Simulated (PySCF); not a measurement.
**NBrO (nitrosyl bromide): B2PLYP/STO-6G**

Aim: the vertical singlet–triplet gap of NBrO (nitrosyl bromide) at B2PLYP/STO-6G, from 2 runs. The job is set up through a Python script.

The results are computed with PySCF 2.14.0.

12 further runs of the same task are left out: 5 that didn't finish, 7 set aside as unsound or not needed.

### Step 1. The structure to begin with

The species is NBrO (3 atoms), meant as a singlet with charge 0. SMILES: `O=NBr`. The shape is that of a GFN2-xTB optimisation.

Bond lengths: O1–N2 1.157 Å, N2–Br3 1.983 Å. Angles: O1–N2–Br3 116.9°.

### Step 2. The energy at B2PLYP/STO-6G

The input, job.py:

```python
from pyscf import gto, dft, mp

system = gto.M(
    atom='O 0.940720 -0.638530 0.448830; N -0.074760 -0.582070 -0.103500; Br -0.865960 1.220600 -0.345330',
    verbose=3,
    basis='sto-6g',
    charge=0,
    max_memory=1860,
)

mf = dft.RKS(system, xc='0.53*HF + 0.47*B88, 0.73*LYP')
mf.conv_tol = 1e-10
mf.grids.level = 5
mf.kernel()
if not mf.converged:
    mf = mf.newton().run(mf.mo_coeff, mf.mo_occ)

pt = mp.MP2(mf, frozen=11).run()
energy = mf.e_tot + 0.27 * pt.e_corr
print('PT2 part  %.8f' % (0.27 * pt.e_corr))
print('E = %.10f Eh' % energy)
```

Launch:

```
$ OMP_NUM_THREADS=1 python job.py
```

The log of the run:

```text
converged SCF energy = -2689.84179057454
E(RMP2) = -2690.05208271123  E_corr = -0.210292136686072
E(SCS-RMP2) = -2690.05194846112  E_corr = -0.210157886572845
PT2 part  -0.05677888
E = -2689.8985694514 Eh
```

Run time: 4.2 s. Hardware: 1 thread of AMD EPYC 7R43 (Zen 3), shared host; peak memory 0.23 GiB.

### Step 3. The triplet

The input, input.py:

```python
from pyscf import gto, dft, mp

mol = gto.M(
    atom='''
O    0.940720  -0.638530   0.448830
N   -0.074760  -0.582070  -0.103500
Br  -0.865960   1.220600  -0.345330
''',
    basis='sto-6g',
    verbose=3,
    max_memory=1860,
    spin=2,
)

calc0 = dft.UKS(mol, xc='0.53*HF + 0.47*B88, 0.73*LYP')
calc0.grids.level = 5
calc0.conv_tol = 1e-10
calc0.kernel()
if not calc0.converged:
    calc0 = calc0.newton().run(calc0.mo_coeff, calc0.mo_occ)

pt = mp.MP2(calc0, frozen=11).run()
etot = calc0.e_tot + 0.27 * pt.e_corr
print('PT2 part  %.8f' % (0.27 * pt.e_corr))
print(f'total energy: {etot:.8f} hartree')
```

Launch:

```
$ OMP_NUM_THREADS=1 python input.py
```

The log of the run:

```text
WARN: HOMO -0.153214858111696 >= LUMO -0.392030114745405

converged SCF energy = -2689.80359419972  <S^2> = 2.0232498  2S+1 = 3.01546
E(UMP2) = -2689.9433097439  E_corr = -0.139715544173249
E(SCS-UMP2) = -2689.9312688998  E_corr = -0.127674700080664
PT2 part  -0.03772320
total energy: -2689.84131740 hartree
```

Wall time 7.2 s (1 thread of AMD EPYC 7R43 (Zen 3), shared host); peak memory 0.23 GiB.

### Step 4. Results

At B2PLYP/STO-6G, 11 core orbitals frozen:

| quantity | value |
| --- | --- |
| singlet: total energy | -2689.89857 Eh |
| singlet: dipole moment (SCF part) | 0.87 D |
| singlet: HOMO energy (SCF part's orbitals) | -6.39 eV |
| singlet: LUMO energy (SCF part's orbitals) | 1.24 eV |
| singlet: HOMO–LUMO gap (SCF part's orbitals) | 7.63 eV |
| triplet: total energy | -2689.84132 Eh |
| triplet: dipole moment (SCF part) | 0.38 D |
| triplet: HOMO energy (SCF part's orbitals) (highest over α and β) | -5.56 eV |
| triplet: LUMO energy (SCF part's orbitals) (lowest over α and β) | -0.26 eV |
| triplet: ⟨S²⟩ | 2.023 |
| vertical energy of the triplet above the singlet | 1.558 eV |

At this shape the triplet lies 1.56 eV (36 kcal/mol) above the singlet. In a minimal basis such a difference can be off by several eV, whatever the method.
